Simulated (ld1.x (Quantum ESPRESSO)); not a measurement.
# Europium: generating and testing a TM potential, part 2 of 2

Task: generate the file, and judge it by its errors in other configurations, its logarithmic derivatives, its ghosts and its cutoff.

ld1.x (Quantum ESPRESSO) 7.5; PBEsol, scalar-relativistic. Step numbers count through all parts.

## Step 3: Testing the new file in other configurations

The input, Eu.test.in:

```
 &input
   title='Eu', zed=63., rel=1, dft='PBESOL', iswitch=2,
   config='[Xe] 4f7 5d0 6s1 6p0'
 /
 &test
   file_pseudo='Eu.UPF', nconf=8,
   configts(1)='4f7 5s2 5p6 5d0 6s1 6p0',
   configts(2)='4f7 5s2 5p6 5d0 6s2 6p0',
   configts(3)='4f7 5s2 5p6 5d0 6s0 6p0',
   configts(4)='4f6 5s2 5p6 5d0 6s0 6p0',
   configts(5)='4f7 5s2 5p6 5d0 6s0 6p2',
   configts(6)='4f6 5s2 5p6 5d1 6s1 6p0',
   configts(7)='4f7 5s2 5p6 5d1 6s0 6p0',
   configts(8)='4f6 5s2 5p6 5d0 6s2 6p0'
 /
```

Started as:

```
$ ld1.x < Eu.test.in > Eu.test.out
```

Eu.test.out, the pseudopotential blocks, each with the warnings that came before it:

```text
     ---------------------- Testing the pseudopotential ----------------------

     Eu
     scalar relativistic calculation

     atomic number is 63.00   valence charge is 17.00
     dft =PBESOL   lsd =0 sic =0 latt =0  beta=0.20 tr2=1.0E-14
     mesh =1261 r(mesh) = 100.16965 xmin = -7.00 dx = 0.01250

     n l     nl             e AE (Ry)        e PS (Ry)    De AE-PS (Ry)
     4 3     4F   1( 7.00)       -0.65801       -0.65780       -0.00020
     1 0     5S   1( 2.00)       -3.74567       -3.74571        0.00004
     2 1     5P   1( 6.00)       -2.20792       -2.20793        0.00001
     3 2     5D   1( 0.00)       -0.52492       -0.52492        0.00000
     2 0     6S   1( 1.00)       -0.62627       -0.62970        0.00343
     3 1     6P   1( 0.00)       -0.38991       -0.39072        0.00081

     eps = 2.9E-15  iter = 15

     Etot =  -21680.166761 Ry,  -10840.083381 Ha, -294973.695806 eV
     Etotps =  -220.928629 Ry,    -110.464314 Ha,   -3005.887125 eV

     Ekin =     235.045861 Ry,     117.522930 Ha,    3197.961853 eV
     Encl =    -347.672973 Ry,    -173.836486 Ha,   -4730.331776 eV
     Ehrt =     167.764371 Ry,      83.882185 Ha,    2282.550545 eV
     Ecxc =     -59.976598 Ry,     -29.988299 Ha,    -816.023193 eV
     (Ecc =     -30.981941 Ry,     -15.490970 Ha,    -421.530777 eV)
     Epseu=    -216.089289 Ry,    -108.044644 Ha,   -2940.044553 eV

     ---------------------- End of pseudopotential test ----------------------

     ---------------------- Testing the pseudopotential ----------------------

     Eu
     scalar relativistic calculation

     atomic number is 63.00   valence charge is 17.00
     dft =PBESOL   lsd =0 sic =0 latt =0  beta=0.20 tr2=1.0E-14
     mesh =1261 r(mesh) = 100.16965 xmin = -7.00 dx = 0.01250

     n l     nl             e AE (Ry)        e PS (Ry)    De AE-PS (Ry)
     4 3     4F   1( 7.00)       -0.20258       -0.19562       -0.00695  !
     1 0     5S   1( 2.00)       -3.28520       -3.27845       -0.00676  !
     2 1     5P   1( 6.00)       -1.74866       -1.74229       -0.00637  !
     3 2     5D   1( 0.00)       -0.11575       -0.10434       -0.01140  !
     2 0     6S   1( 2.00)       -0.26760       -0.25354       -0.01406  !
     3 1     6P   1( 0.00)       -0.08668       -0.02600       -0.06067  !

     eps = 1.8E-15  iter = 16

     Etot =  -21680.610364 Ry,  -10840.305182 Ha, -294979.731335 eV
     Etotps =  -221.365572 Ry,    -110.682786 Ha,   -3011.832041 eV
     dEtot_ae =      -0.443603 Ry
     dEtot_ps =      -0.436943 Ry,   Delta E=      -0.006660 Ry

     Ekin =     234.660482 Ry,     117.330241 Ha,    3192.718512 eV
     Encl =    -355.639497 Ry,    -177.819748 Ha,   -4838.721858 eV
     Ehrt =     175.358528 Ry,      87.679264 Ha,    2385.874319 eV
     Ecxc =     -60.297339 Ry,     -30.148669 Ha,    -820.387087 eV
     (Ecc =     -30.981941 Ry,     -15.490970 Ha,    -421.530777 eV)
     Epseu=    -215.447747 Ry,    -107.723873 Ha,   -2931.315926 eV

     ---------------------- End of pseudopotential test ----------------------

     ---------------------- Testing the pseudopotential ----------------------

     Eu
     scalar relativistic calculation

     atomic number is 63.00   valence charge is 17.00
     dft =PBESOL   lsd =0 sic =0 latt =0  beta=0.20 tr2=1.0E-14
     mesh =1261 r(mesh) = 100.16965 xmin = -7.00 dx = 0.01250

     n l     nl             e AE (Ry)        e PS (Ry)    De AE-PS (Ry)
     4 3     4F   1( 7.00)       -1.18888       -1.19801        0.00913  !
     1 0     5S   1( 2.00)       -4.28282       -4.29176        0.00894  !
     2 1     5P   1( 6.00)       -2.74066       -2.74972        0.00906  !
     3 2     5D   1( 0.00)       -0.99657       -1.01240        0.01583  !
     2 0     6S   1( 0.00)       -1.01370       -1.04714        0.03344  !
     3 1     6P   1( 0.00)       -0.71589       -0.21477       -0.50112  !

     eps = 3.8E-15  iter = 10

     Etot =  -21679.348672 Ry,  -10839.674336 Ha, -294962.565144 eV
     Etotps =  -220.092506 Ry,    -110.046253 Ha,   -2994.511090 eV
     dEtot_ae =       0.818089 Ry
     dEtot_ps =       0.836123 Ry,   Delta E=      -0.018035 Ry

     Ekin =     235.534627 Ry,     117.767314 Ha,    3204.611860 eV
     Encl =    -338.319640 Ry,    -169.159820 Ha,   -4603.073193 eV
     Ehrt =     159.368820 Ry,      79.684410 Ha,    2168.323253 eV
     Ecxc =     -59.624640 Ry,     -29.812320 Ha,    -811.234551 eV
     (Ecc =     -30.981941 Ry,     -15.490970 Ha,    -421.530777 eV)
     Epseu=    -217.051673 Ry,    -108.525837 Ha,   -2953.138460 eV

     ---------------------- End of pseudopotential test ----------------------

     ---------------------- Testing the pseudopotential ----------------------

     Eu
     scalar relativistic calculation

     atomic number is 63.00   valence charge is 17.00
     dft =PBESOL   lsd =0 sic =0 latt =0  beta=0.20 tr2=1.0E-14
     mesh =1261 r(mesh) = 100.16965 xmin = -7.00 dx = 0.01250

     n l     nl             e AE (Ry)        e PS (Ry)    De AE-PS (Ry)
     4 3     4F   1( 6.00)       -2.43627       -2.48294        0.04667  !
     1 0     5S   1( 2.00)       -5.36051       -5.36388        0.00337
     2 1     5P   1( 6.00)       -3.74583       -3.74877        0.00294
     3 2     5D   1( 0.00)       -1.80325       -1.80921        0.00597  !
     2 0     6S   1( 0.00)       -1.62093       -1.66405        0.04312  !
     3 1     6P   1( 0.00)       -1.23618       -1.28949        0.05331  !

     eps = 8.3E-15  iter = 15

     Etot =  -21677.552238 Ry,  -10838.776119 Ha, -294938.123406 eV
     Etotps =  -218.273582 Ry,    -109.136791 Ha,   -2969.763375 eV
     dEtot_ae =       2.614523 Ry
     dEtot_ps =       2.655047 Ry,   Delta E=      -0.040524 Ry

     Ekin =     219.550717 Ry,     109.775359 Ha,    2987.139682 eV
     Encl =    -320.788326 Ry,    -160.394163 Ha,   -4364.547524 eV
     Ehrt =     142.627233 Ry,      71.313617 Ha,    1940.542368 eV
     Ecxc =     -58.065278 Ry,     -29.032639 Ha,    -790.018349 eV
     (Ecc =     -30.981941 Ry,     -15.490970 Ha,    -421.530777 eV)
     Epseu=    -201.597929 Ry,    -100.798964 Ha,   -2742.879553 eV

     ---------------------- End of pseudopotential test ----------------------

     BEWARE! Errors in PS-KS equations
     ---------------------- Testing the pseudopotential ----------------------

     Eu
     scalar relativistic calculation

     atomic number is 63.00   valence charge is 17.00
     dft =PBESOL   lsd =0 sic =0 latt =0  beta=0.20 tr2=1.0E-14
     mesh =1261 r(mesh) = 100.16965 xmin = -7.00 dx = 0.01250

     n l     nl             e AE (Ry)        e PS (Ry)    De AE-PS (Ry)
     4 3     4F   1( 7.00)       -0.38887       -0.16513       -0.22374  !
     1 0     5S   1( 2.00)       -3.47892       -3.25162       -0.22730  !
     2 1     5P   1( 6.00)       -1.93956       -1.75514       -0.18442  !
     3 2     5D   1( 0.00)       -0.25236       -0.22644       -0.02592  !
     2 0     6S   1( 0.00)       -0.36426       -0.39696        0.03270  !
     3 1     6P   1( 2.00)       -0.16593       -0.00000       -0.16593  !

     eps = 7.1E-15  iter = 68

     Etot =  -21680.231466 Ry,  -10840.115733 Ha, -294974.576159 eV
     Etotps =  -220.694567 Ry,    -110.347283 Ha,   -3002.702546 eV
     dEtot_ae =      -0.064705 Ry
     dEtot_ps =       0.234062 Ry,   Delta E=      -0.298767 Ry

     Ekin =     229.912486 Ry,     114.956243 Ha,    3128.118736 eV
     Encl =    -358.740925 Ry,    -179.370463 Ha,   -4880.918941 eV
     Ehrt =     175.542663 Ry,      87.771331 Ha,    2388.379602 eV
     Ecxc =     -60.496608 Ry,     -30.248304 Ha,    -823.098289 eV
     (Ecc =     -30.981941 Ry,     -15.490970 Ha,    -421.530777 eV)
     Epseu=    -206.912182 Ry,    -103.456091 Ha,   -2815.183653 eV

     ---------------------- End of pseudopotential test ----------------------

     ---------------------- Testing the pseudopotential ----------------------

     Eu
     scalar relativistic calculation

     atomic number is 63.00   valence charge is 17.00
     dft =PBESOL   lsd =0 sic =0 latt =0  beta=0.20 tr2=1.0E-14
     mesh =1261 r(mesh) = 100.16965 xmin = -7.00 dx = 0.01250

     n l     nl             e AE (Ry)        e PS (Ry)    De AE-PS (Ry)
     4 3     4F   1( 6.00)       -1.07952       -1.12260        0.04308  !
     1 0     5S   1( 2.00)       -4.00881       -4.00400       -0.00481
     2 1     5P   1( 6.00)       -2.42019       -2.41402       -0.00617  !
     3 2     5D   1( 1.00)       -0.62397       -0.61503       -0.00894  !
     2 0     6S   1( 1.00)       -0.67389       -0.67440        0.00052
     3 1     6P   1( 0.00)       -0.41652       -0.41418       -0.00234

     eps = 4.0E-15  iter = 12

     Etot =  -21679.876025 Ry,  -10839.938012 Ha, -294969.740138 eV
     Etotps =  -220.617916 Ry,    -110.308958 Ha,   -3001.659659 eV
     dEtot_ae =       0.290736 Ry
     dEtot_ps =       0.310713 Ry,   Delta E=      -0.019977 Ry

     Ekin =     220.082187 Ry,     110.041093 Ha,    2994.370695 eV
     Encl =    -344.461285 Ry,    -172.230643 Ha,   -4686.634542 eV
     Ehrt =     162.841841 Ry,      81.420921 Ha,    2215.576121 eV
     Ecxc =     -59.107608 Ry,     -29.553804 Ha,    -804.199971 eV
     (Ecc =     -30.981941 Ry,     -15.490970 Ha,    -421.530777 eV)
     Epseu=    -199.973051 Ry,     -99.986525 Ha,   -2720.771962 eV

     ---------------------- End of pseudopotential test ----------------------

     ---------------------- Testing the pseudopotential ----------------------

     Eu
     scalar relativistic calculation

     atomic number is 63.00   valence charge is 17.00
     dft =PBESOL   lsd =0 sic =0 latt =0  beta=0.20 tr2=1.0E-14
     mesh =1261 r(mesh) = 100.16965 xmin = -7.00 dx = 0.01250

     n l     nl             e AE (Ry)        e PS (Ry)    De AE-PS (Ry)
     4 3     4F   1( 7.00)       -0.52805       -0.53962        0.01157  !
     1 0     5S   1( 2.00)       -3.60844       -3.61474        0.00630  !
     2 1     5P   1( 6.00)       -2.07902       -2.08461        0.00558  !
     3 2     5D   1( 1.00)       -0.43589       -0.44369        0.00780  !
     2 0     6S   1( 0.00)       -0.56071       -0.57560        0.01489  !
     3 1     6P   1( 0.00)       -0.34090       -0.12790       -0.21300  !

     eps = 1.0E-14  iter = 11

     Etot =  -21680.053301 Ry,  -10840.026651 Ha, -294972.152106 eV
     Etotps =  -220.809516 Ry,    -110.404758 Ha,   -3004.266514 eV
     dEtot_ae =       0.113460 Ry
     dEtot_ps =       0.119113 Ry,   Delta E=      -0.005653 Ry

     Ekin =     235.189184 Ry,     117.594592 Ha,    3199.911861 eV
     Encl =    -350.166295 Ry,    -175.083148 Ha,   -4764.255152 eV
     Ehrt =     169.737235 Ry,      84.868618 Ha,    2309.392734 eV
     Ecxc =     -60.104293 Ry,     -30.052146 Ha,    -817.760565 eV
     (Ecc =     -30.981941 Ry,     -15.490970 Ha,    -421.530777 eV)
     Epseu=    -215.465347 Ry,    -107.732674 Ha,   -2931.555391 eV

     ---------------------- End of pseudopotential test ----------------------

     ---------------------- Testing the pseudopotential ----------------------

     Eu
     scalar relativistic calculation

     atomic number is 63.00   valence charge is 17.00
     dft =PBESOL   lsd =0 sic =0 latt =0  beta=0.20 tr2=1.0E-14
     mesh =1261 r(mesh) = 100.16965 xmin = -7.00 dx = 0.01250

     n l     nl             e AE (Ry)        e PS (Ry)    De AE-PS (Ry)
     4 3     4F   1( 6.00)       -1.25038       -1.27751        0.02712  !
     1 0     5S   1( 2.00)       -4.17896       -4.16579       -0.01317  !
     2 1     5P   1( 6.00)       -2.57792       -2.56464       -0.01328  !
     3 2     5D   1( 0.00)       -0.73415       -0.71833       -0.01582  !
     2 0     6S   1( 2.00)       -0.74333       -0.73482       -0.00851  !
     3 1     6P   1( 0.00)       -0.46600       -0.45359       -0.01241  !

     eps = 6.1E-15  iter = 15

     Etot =  -21679.906150 Ry,  -10839.953075 Ha, -294970.150007 eV
     Etotps =  -220.656477 Ry,    -110.328239 Ha,   -3002.184312 eV
     dEtot_ae =       0.260611 Ry
     dEtot_ps =       0.272152 Ry,   Delta E=      -0.011540 Ry

     Ekin =     219.526170 Ry,     109.763085 Ha,    2986.805700 eV
     Encl =    -341.303618 Ry,    -170.651809 Ha,   -4643.672292 eV
     Ehrt =     160.452768 Ry,      80.226384 Ha,    2183.071117 eV
     Ecxc =     -58.942101 Ry,     -29.471050 Ha,    -801.948134 eV
     (Ecc =     -30.981941 Ry,     -15.490970 Ha,    -421.530777 eV)
     Epseu=    -200.389696 Ry,    -100.194848 Ha,   -2726.440704 eV

     ---------------------- End of pseudopotential test ----------------------
```

1 test gave no usable energy difference (4f7 5s2 5p6 5d0 6s0 6p2).

Excitation and ionisation energies from 4f7 5s2 5p6 5d0 6s1 6p0, with the error of the potential.

| valence configuration | charge | ΔE all-electron (eV) | error AE − PS (meV) |
| --- | --- | --- | --- |
| 4f7 5s2 5p6 5d0 6s2 6p0 | 0 | -6.036 | -91 |
| 4f7 5s2 5p6 5d0 6s0 6p0 | +2 | 11.131 | -245 |
| 4f6 5s2 5p6 5d0 6s0 6p0 | +3 | 35.572 | -551 |
| 4f6 5s2 5p6 5d1 6s1 6p0 | +1 | 3.956 | -272 |
| 4f7 5s2 5p6 5d1 6s0 6p0 | +1 | 1.544 | -77 |
| 4f6 5s2 5p6 5d0 6s2 6p0 | +1 | 3.546 | -157 |

## Step 4: Logarithmic derivatives

Taken from the files of the generation run. The phase is arctan(r·u′/u) with u = r·R, unwrapped, with energies in Ry. A pole is an energy at which the radial function vanishes at the test radius. The pseudo phase is shifted by a multiple of π to meet the all-electron one at the reference energy. Levels narrower than the energy grid can be missing from the poles. The last column is the largest difference on the grid between −1 and +1 Ry.

```tsv
channel	radius (bohr)	reference (Ry)	poles AE	poles PS	window around the reference with phases within 0.05 rad (Ry)	largest difference near zero (rad)
s	3.24	-3.75	-3.72, 1.29	-3.72, 1.23	below 3.2	0.038
p	3.24	-2.21	-2.12, 2.40	-2.12, 2.34	below 4.5	0.034
d	3.24	-0.52	0.01, 4.39	0.01, 4.35	the whole range	0.000
f	3.24	-0.66	-0.63, 2.43	-0.63, 2.53	below 0.8	0.047
```

Phases (rad) along the scan:

```csv
E (Ry),f AE,f PS,d AE,d PS
-6.00,1.446,1.446,1.439,1.439
-5.48,1.441,1.441,1.432,1.432
-4.96,1.434,1.434,1.424,1.424
-4.44,1.427,1.427,1.414,1.414
-3.92,1.418,1.418,1.402,1.402
-3.40,1.407,1.407,1.387,1.387
-2.88,1.394,1.394,1.367,1.367
-2.36,1.376,1.376,1.337,1.337
-1.84,1.352,1.352,1.288,1.288
-1.32,1.315,1.315,1.179,1.179
-0.80,1.195,1.196,0.642,0.642
-0.28,-1.905,-1.903,-1.367,-1.367
0.24,-2.113,-2.107,-1.652,-1.652
0.76,-2.904,-2.857,-1.797,-1.797
1.28,-4.238,-4.204,-2.021,-2.023
1.80,-4.567,-4.549,-2.893,-2.913
2.32,-4.693,-4.678,-4.199,-4.209
2.84,-4.778,-4.758,-4.497,-4.502
3.36,-4.867,-4.833,-4.607,-4.611
3.88,-5.028,-4.939,-4.669,-4.672
4.40,-5.706,-5.204,-4.713,-4.716
4.92,-7.333,-6.566,-4.750,-4.755
```

## Step 5: Plane-wave convergence, by spherical Bessel functions

A separate test, outside the generator: the pseudo-atom's Hamiltonian at the reference potential is diagonalised in spherical Bessel functions j_l(qr) that vanish at 20 bohr, with q² up to the cutoff.

All-electron valence levels (Ry): 5p -2.2079, 6p -0.3899, 5d -0.5249, 4f -0.6580, 5s -3.7457, 6s -0.6263. The lowest levels of each channel (Ry) by cutoff; the last column sums, over occupied levels, occupation times the distance from the level at 400 Ry. A positive value at high cutoff is not a bound level.

```csv
cutoff (Ry),p #1,p #2,d #1,f #1,s #1,s #2,Σ f·Δε (mRy)
8,-2.1141,-0.3778,-0.4881,-0.0789,-3.0971,-0.5396,6001.3
15,-2.1477,-0.3833,-0.5236,-0.0791,-3.5136,-0.5924,4912.4
25,-2.1957,-0.3888,-0.5249,-0.0792,-3.7049,-0.6238,4209.8
40,-2.2062,-0.3906,-0.5249,-0.0792,-3.7176,-0.6261,4119.1
55,-2.2071,-0.3906,-0.5249,-0.0792,-3.7383,-0.6285,4069.3
90,-2.2079,-0.3907,-0.5249,-0.0793,-3.7446,-0.6296,4050.6
120,-2.2080,-0.3907,-0.5249,-0.0795,-3.7456,-0.6297,4046.8
180,-2.2080,-0.3907,-0.5249,-0.0842,-3.7458,-0.6297,4014.0
260,-2.2080,-0.3907,-0.5249,-0.5922,-3.7458,-0.6297,457.5
400,-2.2080,-0.3907,-0.5249,-0.6576,-3.7458,-0.6297,0.0
```

The sum stays within 10 mRy only somewhere over 300 Ry and within 1 mRy only somewhere over 300 Ry. The sum leaves out empty levels, which can need more. Ghost test: no level below the all-electron spectrum of its channel (p, d, f, s tested).

## Step 6: What came out

This closing draws on all 2 parts.

| quantity | value |
| --- | --- |
| cutoffs for 10 and 1 mRy, occupied levels | over 300 Ry and over 300 Ry |
| bound ghosts | none found |
| largest miss of a reference level | 47 meV (6s) |
| largest test error (AE − PS) | -551 meV, for 4f6 5s2 5p6 5d0 6s0 6p0 (1 test unsolved) |
| largest phase difference near zero energy, channels read | 0.047 rad |

What this shows: Already in the reference configuration the 6s level is off by 47 meV; it has no partial wave or projector of its own. The worst unpolarised test, 4f6 5s2 5p6 5d0 6s0 6p0, is off by 551 meV on 35.6 eV; by total energies transferability rates as poor. Of the tests 1 gave no usable energy difference, which is a warning in itself. The potential is very hard: the looser tolerance needs over 300 Ry. The slowest occupied level is 4f: taken alone it needs over 300 Ry to come within 1 mRy, against 100 Ry for 5s. No bound ghost shows below the valence levels. Near zero energy the largest phase difference among the channels read is 0.05 rad, in the f channel. All of this concerns the isolated atom, not yet a solid.

Time and hardware: the calculation behind this needed 2.6 s of wall time on one thread of Arm Neoverse V1. The machine was shared with other jobs.
